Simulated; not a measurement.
# CdIn2: one candidate structure, part 2 of 2

Aim: relax CdIn2 from this start, MoSi2 (C11b) type (I4/mmm, No. 139), and see where it ends.

DFT PBE, scalar-relativistic, plane waves, PAW.

## Step 4: Full relaxation

Input file input.yaml:

```yaml
crystal:
  lattice:
    - [-2.0067508666, 2.0067508666, 4.9314025905]
    - [2.0067508666, -2.0067508666, 4.9314025905]
    - [2.0067508666, 2.0067508666, -4.9314025905]
  atoms:
    - { symbol: Cd, position: [0.0, 0.0, 0.0] }
    - { symbol: In, position: [0.6660990177, 0.6660990177, 0.0] }
    - { symbol: In, position: [0.3339009823, 0.3339009823, 0.0] }
basis:
  ecutwfc: 420
kpoints:
  mp_grid: { grid: [16, 16, 16] }
hamiltonian:
  xc: pbe
scf:
  occupations: { method: gaussian, width: 0.1 }
output:
  forces: true
  stress: true
  eigenvalues: true
relax:
  adjacent_minimum: "off"
  f_tol: 0.01
  max_steps: 80
  cell: { stress_tol: 0.05 }
```

Started as:

```bash
> dft run input.yaml --threads 1 --pin off --max-ram 2560MiB --backend cpu --events-out ev --progress --plain --runs-dir out
```

Log:

```text
Warning: RAYON_NUM_THREADS=1 ignored (pool sized by the plan → 1); use --threads N
basis.fft_grid_basis auto: the FFT boxes are laid along the combinations [[1, 0, 1], [0, 1, 1], [0, 0, 1]] of the cell's own vectors, 4.014, 4.014 and 5.690 Å long. The dense box has 27×27×40 points. Along the cell's own vectors, as sized, it would have 40×40×40, 2.19 times as many. Of the 16 symmetry operations that the crystal satisfies within crystal.symmetry.tolerance (time reversal apart; of a slab, those that keep its plane) the dense box along the cell's own vectors carries 16, and the one as laid loses 12 of those. basis.fft_grid_basis: typed keeps the cell's own vectors: state it where this run's energies or levels are differenced outside the engine with another run's, or held beside a run that keeps those vectors.
Engine: dft, aarch64-unknown-linux-gnu
Pseudopotentials: kind: paw
Pseudopotential: Cd, paw, valence charge 20, recommended cutoff 420 eV (normal), Cd.paw
Pseudopotential: In, paw, valence charge 13, recommended cutoff 420 eV (normal), In.paw
Functional definition: PBE
  parameter kappa = 0.804
  parameter beta = 0.06672455060314922
  exchange = pbe_x(kappa = kappa, mu = beta*pi^2/3)
  correlation = pbe_c(beta = beta)
Crystal: 3 atoms, lattice volume = 79.436 Å³
Basis set: ecut = 420 eV, 1533 PW (Γ), FFT grids on a1+a3, a2+a3, a3, exchange–correlation on 54×54×80 points (8 copies of the dense FFT grid, shifted against one another)
Bands: 28, of which v1, the nominal top of the filled ones, is band 23 counted from 1 (22 counted from 0)
Symmetry: 16 space group operations
Space group: I4/mmm (ITA 139), of the structure as read, at distance tolerance 4.3e-5 Å
k-points: 349 of 4096
Non-local potential: Cd, projectors of the file, l = 0: 3, l = 1: 2, l = 2: 2, l = 3: 1
Non-local potential: In, projectors of the file, l = 0: 2, l = 1: 2, l = 2: 2, l = 3: 2
PAW form: soft (Blöchl's): semilocal exchange-correlation on the pseudo side does not see the compensation charge
PAW one-centre angular grid: Cd, 590 points (default); XC on 64 Gauss nodes
PAW one-centre angular grid: In, 590 points (default); XC on 64 Gauss nodes
Initial density: superposition of atomic densities (neutral atoms: chi_scale 0, normalization atom), corrected by the library's trained network
Initial wavefunctions: pseudopotential atomic-orbital guess
Functional: x = pbe(κ = 0.804, μ = 0.2195149727645171), c = pbe(β = 0.06672455060314922)
SCF iter   1: F=—  HF=-19450.040410 eV  |F-HF|=—  |Δ(HF+E_count)|=         —  Δρ=6.89e-4  dr2=3.33e-4  ethr=1.77e-3  ⟨swp⟩=6.1  Hψ=39223  notcnv=0
preconditioner: auto → Kerker (q_TF=auto, 2.491 Å⁻¹)  [metal: Δε(μ)=0.006 eV  Ē_g=13.944 eV  σ=0.100 eV  W_gap=0.03  n_scr=22 (ndim 8)  ℏωp=25.7 eV  f_vac=0.000  D(μ)=1.42/eV (n_scr^D=10)]
SCF iter   2: F=—  HF=-19450.040968 eV  |F-HF|=—  |Δ(HF+E_count)|=   5.58e-4  Δρ=4.67e-4  dr2=1.67e-4  ethr=7.25e-7  ⟨swp⟩=2.8  Hψ=22081  notcnv=0
SCF iter   3: F=—  HF=-19450.041015 eV  |F-HF|=—  |Δ(HF+E_count)|=   4.71e-5  Δρ=7.71e-5  dr2=6.64e-6  ethr=3.62e-7  ⟨swp⟩=2.0  Hψ=11027  notcnv=0
SCF iter   4: F=—  HF=-19450.041041 eV  |F-HF|=—  |Δ(HF+E_count)|=   2.54e-5  Δρ=4.39e-5  dr2=1.39e-6  ethr=1.44e-8  ⟨swp⟩=2.1  Hψ=16423  notcnv=0
SCF iter   5: F=—  HF=-19450.041041 eV  |F-HF|=—  |Δ(HF+E_count)|=   5.23e-8  Δρ=1.61e-5  dr2=2.32e-7  ethr=3.02e-9  ⟨swp⟩=2.0  Hψ=17115  notcnv=0
SCF iter   6: F=-19450.041041 eV  HF=-19450.041041 eV  |F-HF|=4.05e-9  |Δ(HF+E_count)|=   1.14e-8  Δρ=4.30e-6  dr2=1.99e-8  ethr=2.17e-10  ⟨swp⟩=6.2  Hψ=37202  notcnv=0
SCF 1 converged in 6 iterations: F = -19450.041041 eV  dr2 = 1.99e-8
relax step   1: F+E_penalty+E_count = -19450.04104059 eV  Δ(F+E_penalty+E_count) = +0.000e0 eV  max|allowed force component| = 3.343e-2 eV/Å  Δτ_max = 0.0000 Å  P = +0.167 GPa  Ω = 79.436 Å³  (6 SCF iters, dr2 threshold 1.00e-7 eV, accepted)
Crystal: 3 atoms, lattice volume = 79.761 Å³
Basis set: ecut = 420 eV, 1573 PW (Γ), FFT grids on a1+a3, a2+a3, a3, exchange–correlation on 54×54×80 points (8 copies of the dense FFT grid, shifted against one another)
Initial density: handed on by an earlier stage of this run
Initial wavefunctions: those handed on with the density
iter 1 solved again at ethr=9.95e-8 eV; its pass at ethr=3.10e-3 eV (dr2=4.58e-5 eV) is discarded
SCF iter   1: F=—  HF=-19450.041503 eV  |F-HF|=—  |Δ(HF+E_count)|=         —  Δρ=2.44e-4  dr2=4.50e-5  ethr=9.95e-8  ⟨swp⟩=3.0  Hψ=49743  notcnv=0
preconditioner: auto → Kerker (q_TF=auto, 2.489 Å⁻¹)  [metal: Δε(μ)=0.004 eV  Ē_g=13.935 eV  σ=0.100 eV  W_gap=0.02  n_scr=22 (ndim 8)  ℏωp=25.6 eV  f_vac=0.000  D(μ)=1.43/eV (n_scr^D=10)]
SCF iter   2: F=—  HF=-19450.041514 eV  |F-HF|=—  |Δ(HF+E_count)|=   1.07e-5  Δρ=1.40e-4  dr2=1.90e-5  ethr=9.79e-8  ⟨swp⟩=1.0  Hψ=9772  notcnv=0
SCF iter   3: F=—  HF=-19450.041511 eV  |F-HF|=—  |Δ(HF+E_count)|=   2.61e-6  Δρ=3.92e-5  dr2=2.96e-6  ethr=4.13e-8  ⟨swp⟩=1.3  Hψ=9894  notcnv=0
SCF iter   4: F=—  HF=-19450.041511 eV  |F-HF|=—  |Δ(HF+E_count)|=   5.86e-7  Δρ=1.54e-5  dr2=2.84e-7  ethr=6.43e-9  ⟨swp⟩=2.0  Hψ=12862  notcnv=0
SCF iter   5: F=-19450.041510 eV  HF=-19450.041510 eV  |F-HF|=1.90e-8  |Δ(HF+E_count)|=   4.63e-8  Δρ=5.72e-6  dr2=3.78e-8  ethr=3.67e-10  ⟨swp⟩=5.1  Hψ=34771  notcnv=0
SCF 2 converged in 5 iterations: F = -19450.041510 eV  dr2 = 3.78e-8
relax step   2: F+E_penalty+E_count = -19450.04151047 eV  Δ(F+E_penalty+E_count) = -4.699e-4 eV  max|allowed force component| = 9.709e-3 eV/Å  Δτ_max = 0.0070 Å  P = +0.024 GPa  Ω = 79.761 Å³  energy of the carried Pulay correction = -9.466e-5 eV  (5 SCF iters, dr2 threshold 1.69e-7 eV, accepted)
Crystal: 3 atoms, lattice volume = 79.815 Å³
iter 1 solved again at ethr=3.91e-8 eV; its pass at ethr=3.10e-3 eV (dr2=1.80e-5 eV) is discarded
SCF iter   1: F=—  HF=-19450.041604 eV  |F-HF|=—  |Δ(HF+E_count)|=         —  Δρ=1.23e-4  dr2=8.70e-6  ethr=3.91e-8  ⟨swp⟩=3.2  Hψ=51050  notcnv=0
preconditioner: auto → Kerker (q_TF=auto, 2.489 Å⁻¹)  [metal: Δε(μ)=0.008 eV  Ē_g=13.931 eV  σ=0.100 eV  W_gap=0.05  n_scr=22 (ndim 8)  ℏωp=25.6 eV  f_vac=0.000  D(μ)=1.44/eV (n_scr^D=10)]
SCF iter   2: F=—  HF=-19450.041620 eV  |F-HF|=—  |Δ(HF+E_count)|=   1.59e-5  Δρ=7.22e-5  dr2=4.10e-6  ethr=1.89e-8  ⟨swp⟩=1.0  Hψ=9775  notcnv=0
SCF iter   3: F=—  HF=-19450.041620 eV  |F-HF|=—  |Δ(HF+E_count)|=   2.60e-7  Δρ=1.55e-5  dr2=4.94e-7  ethr=8.91e-9  ⟨swp⟩=1.2  Hψ=9875  notcnv=0
SCF iter   4: F=—  HF=-19450.041620 eV  |F-HF|=—  |Δ(HF+E_count)|=   7.88e-8  Δρ=7.38e-6  dr2=6.71e-8  ethr=1.07e-9  ⟨swp⟩=2.0  Hψ=12631  notcnv=0
SCF iter   5: F=-19450.041620 eV  HF=-19450.041620 eV  |F-HF|=6.21e-9  |Δ(HF+E_count)|=   1.05e-8  Δρ=3.41e-6  dr2=8.87e-9  ethr=5.90e-11  ⟨swp⟩=5.2  Hψ=37061  notcnv=0
SCF 3 converged in 5 iterations: F = -19450.041620 eV  dr2 = 8.87e-9
relax step   3: F+E_penalty+E_count = -19450.04161983 eV  Δ(F+E_penalty+E_count) = -1.094e-4 eV  max|allowed force component| = 2.350e-3 eV/Å  Δτ_max = 0.0039 Å  P = -0.004 GPa  Ω = 79.815 Å³  energy of the carried Pulay correction = -1.104e-4 eV  (5 SCF iters, dr2 threshold 2.71e-8 eV, accepted)
Crystal: 3 atoms, lattice volume = 79.829 Å³
iter 1 solved again at ethr=3.48e-8 eV; its pass at ethr=3.10e-3 eV (dr2=1.60e-5 eV) is discarded
SCF iter   1: F=—  HF=-19450.041663 eV  |F-HF|=—  |Δ(HF+E_count)|=         —  Δρ=6.46e-5  dr2=2.94e-6  ethr=3.48e-8  ⟨swp⟩=3.0  Hψ=53191  notcnv=0
preconditioner: auto → Kerker (q_TF=auto, 2.489 Å⁻¹)  [metal: Δε(μ)=0.004 eV  Ē_g=13.929 eV  σ=0.100 eV  W_gap=0.02  n_scr=22 (ndim 8)  ℏωp=25.6 eV  f_vac=0.000  D(μ)=1.45/eV (n_scr^D=10)]
SCF iter   2: F=—  HF=-19450.041687 eV  |F-HF|=—  |Δ(HF+E_count)|=   2.31e-5  Δρ=4.22e-5  dr2=1.46e-6  ethr=6.39e-9  ⟨swp⟩=1.0  Hψ=9774  notcnv=0
SCF iter   3: F=—  HF=-19450.041687 eV  |F-HF|=—  |Δ(HF+E_count)|=   1.45e-7  Δρ=9.23e-6  dr2=9.31e-8  ethr=3.18e-9  ⟨swp⟩=1.8  Hψ=10239  notcnv=0
SCF iter   4: F=—  HF=-19450.041687 eV  |F-HF|=—  |Δ(HF+E_count)|=   8.51e-9  Δρ=3.93e-6  dr2=1.41e-8  ethr=2.02e-10  ⟨swp⟩=2.2  Hψ=14304  notcnv=0
SCF iter   5: F=-19450.041687 eV  HF=-19450.041687 eV  |F-HF|=7.49e-10  |Δ(HF+E_count)|=   1.11e-9  Δρ=1.21e-6  dr2=1.33e-9  ethr=1.86e-11  ⟨swp⟩=4.8  Hψ=33321  notcnv=0
SCF 4 converged in 5 iterations: F = -19450.041687 eV  dr2 = 1.33e-9
relax step   4: F+E_penalty+E_count = -19450.04168675 eV  Δ(F+E_penalty+E_count) = -6.691e-5 eV  max|allowed force component| = 4.660e-3 eV/Å  Δτ_max = 0.0013 Å  P = -0.015 GPa  Ω = 79.829 Å³  energy of the carried Pulay correction = -1.143e-4 eV  (5 SCF iters, dr2 threshold 8.54e-9 eV, accepted)
Crystal: 3 atoms, lattice volume = 79.793 Å³
iter 1 solved again at ethr=6.20e-8 eV; its pass at ethr=3.10e-3 eV (dr2=2.85e-5 eV) is discarded
SCF iter   1: F=—  HF=-19450.041723 eV  |F-HF|=—  |Δ(HF+E_count)|=         —  Δρ=7.03e-5  dr2=4.54e-6  ethr=6.20e-8  ⟨swp⟩=3.1  Hψ=52530  notcnv=0
preconditioner: auto → Kerker (q_TF=auto, 2.489 Å⁻¹)  [metal: Δε(μ)=0.013 eV  Ē_g=13.930 eV  σ=0.100 eV  W_gap=0.07  n_scr=22 (ndim 8)  ℏωp=25.6 eV  f_vac=0.000  D(μ)=1.45/eV (n_scr^D=10)]
SCF iter   2: F=—  HF=-19450.041749 eV  |F-HF|=—  |Δ(HF+E_count)|=   2.57e-5  Δρ=4.87e-5  dr2=2.35e-6  ethr=9.87e-9  ⟨swp⟩=1.0  Hψ=9778  notcnv=0
SCF iter   3: F=—  HF=-19450.041749 eV  |F-HF|=—  |Δ(HF+E_count)|=   2.17e-7  Δρ=8.23e-6  dr2=4.63e-8  ethr=5.10e-9  ⟨swp⟩=2.0  Hψ=10952  notcnv=0
SCF iter   4: F=—  HF=-19450.041749 eV  |F-HF|=—  |Δ(HF+E_count)|=  6.11e-10  Δρ=3.06e-6  dr2=7.16e-9  ethr=1.01e-10  ⟨swp⟩=2.9  Hψ=18168  notcnv=0
SCF iter   5: F=—  HF=-19450.041749 eV  |F-HF|=—  |Δ(HF+E_count)|=  9.24e-10  Δρ=9.23e-7  dr2=5.67e-10  ethr=1.56e-11  ⟨swp⟩=2.0  Hψ=12888  notcnv=0
SCF iter   6: F=—  HF=-19450.041749 eV  |F-HF|=—  |Δ(HF+E_count)|=  4.73e-11  Δρ=3.11e-7  dr2=6.15e-11  ethr=1.23e-12  ⟨swp⟩=2.0  Hψ=17407  notcnv=0
SCF iter   7: F=-19450.041749 eV  HF=-19450.041749 eV  |F-HF|=1.09e-11  |Δ(HF+E_count)|=    0.00e0  Δρ=6.54e-8  dr2=3.40e-12  ethr=1.00e-12  ⟨swp⟩=5.4  Hψ=38716  notcnv=0
SCF 5 converged in 7 iterations: F = -19450.041749 eV  dr2 = 3.40e-12
relax step   5: F+E_penalty+E_count = -19450.04174905 eV  Δ(F+E_penalty+E_count) = -6.230e-5 eV  max|allowed force component| = 2.768e-3 eV/Å  Δτ_max = 0.0003 Å  P = -0.007 GPa  Ω = 79.793 Å³  energy of the carried Pulay correction = -1.038e-4 eV  (7 SCF iters, accepted)
Initial wavefunctions: pseudopotential atomic-orbital guess (no wavefunctions were taken with the density)
iter 1 solved again at ethr=2.41e-8 eV; its pass at ethr=3.10e-3 eV (dr2=1.11e-5 eV) is discarded
SCF iter   1: F=—  HF=-19450.041826 eV  |F-HF|=—  |Δ(HF+E_count)|=         —  Δρ=1.82e-5  dr2=4.14e-8  ethr=2.41e-8  ⟨swp⟩=3.8  Hψ=64821  notcnv=0
SCF iter   2: F=—  HF=-19450.041851 eV  |F-HF|=—  |Δ(HF+E_count)|=   2.54e-5  Δρ=9.42e-6  dr2=1.11e-8  ethr=8.99e-11  ⟨swp⟩=2.1  Hψ=17242  notcnv=0
SCF iter   3: F=—  HF=-19450.041851 eV  |F-HF|=—  |Δ(HF+E_count)|=   5.07e-8  Δρ=1.32e-6  dr2=3.00e-10  ethr=2.41e-11  ⟨swp⟩=2.1  Hψ=15907  notcnv=0
SCF iter   4: F=-19450.041851 eV  HF=-19450.041851 eV  |F-HF|=3.64e-12  |Δ(HF+E_count)|=  6.26e-10  Δρ=1.29e-7  dr2=8.81e-12  ethr=1.00e-12  ⟨swp⟩=6.8  Hψ=47775  notcnv=0
SCF 6 converged in 4 iterations: F = -19450.041851 eV  dr2 = 8.81e-12
relax step   6: F+E_penalty+E_count = -19450.04185117 eV  Δ(F+E_penalty+E_count) = -1.021e-4 eV  max|allowed force component| = 2.777e-3 eV/Å  Δτ_max = 0.0000 Å  P = -0.008 GPa  Ω = 79.793 Å³  stress off target by 1.21e-2 GPa  SCF on the basis re-selected at this cell (its energy is not comparable with the rows above)  (4 SCF iters)
basis re-selected at this cell: Δ(F+E_penalty+E_count) = -1.021e-4 eV, ΔP = -0.001 GPa vs the last step (what re-selecting the basis moved, of the pressure what is left beyond the Pulay correction that the steps carried, after the strain that the cell walked since its last selection, with what the two solves' SCF thresholds leave and, on support functions, any second-order correction that the steps lacked; it is no measure of the basis error at this ecutwfc). This SCF's stress stands 1.21e-2 GPa from its target on what of the cell is left free (relax.cell.stress_tol is 5.00e-2 GPa) and its largest allowed force component is 2.78e-3 eV/Å (relax.f_tol is 1.00e-2 eV/Å): within both
SCF converged after 4 iterations
Free energy (F): -19450.041851 eV
Harris-Foulkes:  -19450.041851 eV  (|F-HF|=3.64e-12)
Internal energy: -19450.034618 eV  (E = F + TS)
E sigma→0 (E₀):  -19450.038235 eV
Entropy (-TS):   -0.007233 eV (-2.411 meV/atom)
Fermi energy:    10.395383 eV
--- Per-component energies (eV) ---
  E_band       = -515.334573
  E_kinetic    = 986.458366
  E_local      = -5662.771613  (includes V_loc(G=0)·N_el)
  E_nonlocal   = 764.191620
  E_hartree    = 2477.227878
  E_xc         = -608.350428
  E_vxc        = -421.016653  (∫ρ·V_xc dr)
  E_paw        = -12386.486881  (= ΣΔE_a)
  E_vpaw       = -1136.651936  (= ΣTr[D̂ρ^β])
  E_aug_tail   = 0.000066  (compensation charges beyond the density's cutoff)
  E_ewald      = -5020.303626
  E_smearing   = -0.007233  (= −TS)
  E_closure    = 0.000000  (closes the sum)
  Σ components = -19450.041851   (vs F -19450.041851, Δ=0.00e0)
--- Forces (eV/Å), atoms counted from 1 ---
  atom   1  Cd     0.00000000     0.00000000     0.00000000
  atom   2  In    -0.00000000     0.00000000     0.00277730
  atom   3  In    -0.00000000     0.00000000    -0.00277730
  max |Σ_I F_I| component: 6.94e-18 eV/Å
--- Stress (GPa, compression-positive) ---
       -0.012070       0.000000       0.000000
        0.000000      -0.012070       0.000000
        0.000000       0.000000       0.000130
  P = ⅓ Tr σ = -0.0080 GPa (-0.080 kbar)
--- Band table (eV; the first three rows and the last of 349) ---
  k-point 0: bands = ["-92.3422", "-53.3957", "-53.3957", "-53.3933", "-4.2319", "-4.2191", "-4.1464", "-4.1370", "-4.1370", "-4.1163", "-4.0641", "-4.0628", "-4.0628", "-3.9741", "1.4865", "1.6863", "1.6903", "1.7757", "1.7757", "1.8277", "8.0037", "8.6160", "12.6533", "12.7581", "12.7581", "13.2452", "13.3793", "13.3793"]
  k-point 1: bands = ["-92.3422", "-53.3958", "-53.3958", "-53.3933", "-4.2271", "-4.2240", "-4.1498", "-4.1460", "-4.1366", "-4.1055", "-4.0774", "-4.0610", "-4.0491", "-3.9727", "1.5457", "1.6941", "1.7147", "1.7721", "1.7725", "1.8237", "8.0756", "8.6937", "11.5396", "12.1056", "12.4329", "13.0611", "14.0225", "14.6641"]
  k-point 2: bands = ["-92.3422", "-53.3958", "-53.3958", "-53.3933", "-4.2390", "-4.2140", "-4.1564", "-4.1543", "-4.1345", "-4.0907", "-4.0888", "-4.0600", "-4.0365", "-3.9675", "1.6397", "1.7169", "1.7629", "1.7634", "1.7725", "1.9097", "8.2631", "8.9272", "10.5789", "11.0673", "11.7573", "12.3807", "15.4416", "16.0884"]
  k-point 348: bands = ["-92.3422", "-53.3957", "-53.3957", "-53.3933", "-4.2870", "-4.2474", "-4.2057", "-4.2019", "-4.2019", "-4.0493", "-3.9943", "-3.9943", "-3.9876", "-3.9720", "1.6721", "1.6868", "1.8012", "1.8012", "1.8269", "2.8810", "3.6057", "11.0605", "11.0605", "11.2869", "15.1359", "15.3035", "17.1495", "17.7295"]
--- Relaxed structure (5 steps of the walk, 5 accepted, 1 SCFs on fresh bases) ---
  F+E_penalty+E_count = -19450.04185117 eV   max|allowed force component| = 2.777e-3 eV/Å   (the final SCF, on the basis selected at the relaxed cell)
  cell:  # Å, volume = 79.7927 Å³
    - [-2.0018652633366627, 2.0018652633366627, 4.977752786809254]
    - [2.0018652633366627, -2.0018652633366627, 4.977752786809254]
    - [2.0018652633366627, 2.0018652633366627, -4.977752786809254]
  atoms:
    - { symbol: Cd, position: [5.679632844517387e-20, 5.679632844517408e-20, -9.254852768115757e-34] }
    - { symbol: In, position: [0.664826663263239, 0.664826663263239, -1.2144709047885699e-33] }
    - { symbol: In, position: [0.3351733367367611, 0.3351733367367611, -4.95042233138318e-34] }
```

Run time: 3.8 min. Hardware: 1 thread of Arm Neoverse V1, shared host; peak memory 0.81 GiB.

The steps of the relaxation:

| step | E - E(step 1) (eV/cell) | largest force component (eV/Å) | pressure (GPa) | volume (Å³) |
| --- | --- | --- | --- | --- |
| 1 | 0.0000 | 0.0334 | 0.17 | 79.44 |
| 2 | -0.0005 | 0.0097 | 0.02 | 79.76 |
| 3 | -0.0006 | 0.0024 | 0.00 | 79.82 |
| 4 | -0.0006 | 0.0047 | -0.02 | 79.83 |
| 5 | -0.0007 | 0.0028 | -0.01 | 79.79 |
| 6 | -0.0008 | 0.0028 | -0.01 | 79.79 |

Step 1 is the start. Step 6 repeats the geometry before it on a plane-wave basis chosen anew for that cell, so its energy need not be comparable with the rows above.

Lengths and angles in the start's conventional setting:

|  | before | after | change |
| --- | --- | --- | --- |
| a (Å) | 4.014 | 4.004 | -0.2 % |
| b (Å) | 4.014 | 4.004 | -0.2 % |
| c (Å) | 9.863 | 9.956 | +0.9 % |
| volume (Å³/atom) | 26.48 | 26.60 | +0.4 % |
| shortest distance (Å) | 3.276 | 3.272 | -0.1 % |
| space group (0.01 Å) | I4/mmm | I4/mmm | same |

The run keeps the 16 symmetry operations of the start, so it could not have lowered the symmetry.

## Step 5: Changing settings: ecutrho_ratio 6, lower_state_search standard

Input file input.yaml:

```yaml
crystal:
  lattice:
    - [-2.0018652633, 2.0018652633, 4.9777527868]
    - [2.0018652633, -2.0018652633, 4.9777527868]
    - [2.0018652633, 2.0018652633, -4.9777527868]
  atoms:
    - { symbol: Cd, position: [0.0, 0.0, 0.0] }
    - { symbol: In, position: [0.6648266633, 0.6648266633, 0.0] }
    - { symbol: In, position: [0.3351733367, 0.3351733367, 0.0] }
basis:
  ecutwfc: 420
  ecutrho_ratio: 6
kpoints:
  mp_grid: { grid: [16, 16, 16] }
hamiltonian:
  xc: pbe
scf:
  occupations: { method: gaussian, width: 0.1 }
  lower_state_search: standard
output:
  forces: true
  eigenvalues: true
  stress: true
```

Started as:

```bash
> dft run input.yaml --threads 1 --pin off --max-ram 2560MiB --backend cpu --events-out ev --progress --plain --runs-dir out
```

Log (excerpt; [...] marks lines left out):

```text
Warning: RAYON_NUM_THREADS=1 ignored (pool sized by the plan → 1); use --threads N
[...]
[... 4 set-up lines as earlier in the session ...]
[...]
Crystal: 3 atoms, lattice volume = 79.793 Å³
Basis set: ecut = 420 eV, 1573 PW (Γ), FFT grids on a1+a3, a2+a3, a3, exchange–correlation on 72×72×96 points (8 copies of the dense FFT grid, shifted against one another)
Bands: 28, of which v1, the nominal top of the filled ones, is band 23 counted from 1 (22 counted from 0)
[... 2 set-up lines as earlier in the session ...]
k-points: 349 of 4096
[...]
SCF iter   1: F=—  HF=-19450.041234 eV  |F-HF|=—  |Δ(HF+E_count)|=         —  Δρ=6.95e-4  dr2=3.34e-4  ethr=1.77e-3  ⟨swp⟩=6.1  Hψ=39316  notcnv=0
[...]
SCF iter   6: F=-19450.041851 eV  HF=-19450.041851 eV  |F-HF|=2.90e-9  |Δ(HF+E_count)|=   3.25e-9  Δρ=4.23e-6  dr2=1.90e-8  ethr=2.17e-10  ⟨swp⟩=6.2  Hψ=36934  notcnv=0
[...]
SCF converged after 6 iterations
Free energy (F): -19450.041851 eV
[...]
E sigma→0 (E₀):  -19450.038235 eV
Entropy (-TS):   -0.007233 eV (-2.411 meV/atom)
Fermi energy:    10.395377 eV
[...]
--- Forces (eV/Å), atoms counted from 1 ---
  atom   1  Cd    -0.00000000     0.00000000     0.00000000
  atom   2  In    -0.00000000    -0.00000000     0.00277950
  atom   3  In    -0.00000000    -0.00000000    -0.00277950
[...]
--- Stress (GPa, compression-positive) ---
       -0.012069       0.000000      -0.000000
        0.000000      -0.012069      -0.000000
        0.000000      -0.000000       0.000112
  P = ⅓ Tr σ = -0.0080 GPa (-0.080 kbar)
--- Band table (eV; the first three rows and the last of 349) ---
[... band rows left out ...]
[...]
```

Wall time 35 s (1 thread of Arm Neoverse V1, shared host); peak memory 0.79 GiB.

```csv
run,ending,energy change,pressure (GPa),gap (eV),force (eV/Å),cycles,time
step 4,converged,0,0.0,0.00,0.00,-,3.8 min
variant,converged,0.0 meV/atom,0.0,0.00,0.00,6,35 s
```

Changing the numerical grids and search for lower states leaves the energy as it was (0.0 meV/atom).

## Step 6: Results

This closing draws on all 2 parts. Changes of volume or cell count from the first structure of part 1.

Formation energies count from the elements, computed with the same settings in runs not shown here.

| quantity | value |
| --- | --- |
| cell (conventional) | a = 4.004 Å, b = 4.004 Å, c = 9.956 Å, α = 90.00°, β = 90.00°, γ = 90.00° |
| space group | I4/mmm (No. 139) |
| volume | 26.60 Å³/atom |
| gap on the mesh | none (metal) |
| formation energy from the elements | +0.035 eV/atom |

In words: The space group stayed I4/mmm, and from the first guess the volume went from 23.24 to 26.60 Å³/atom. The formation energy of +0.03 eV/atom is positive, so the elements lie lower than this structure; another structure of the compound can lie lower.
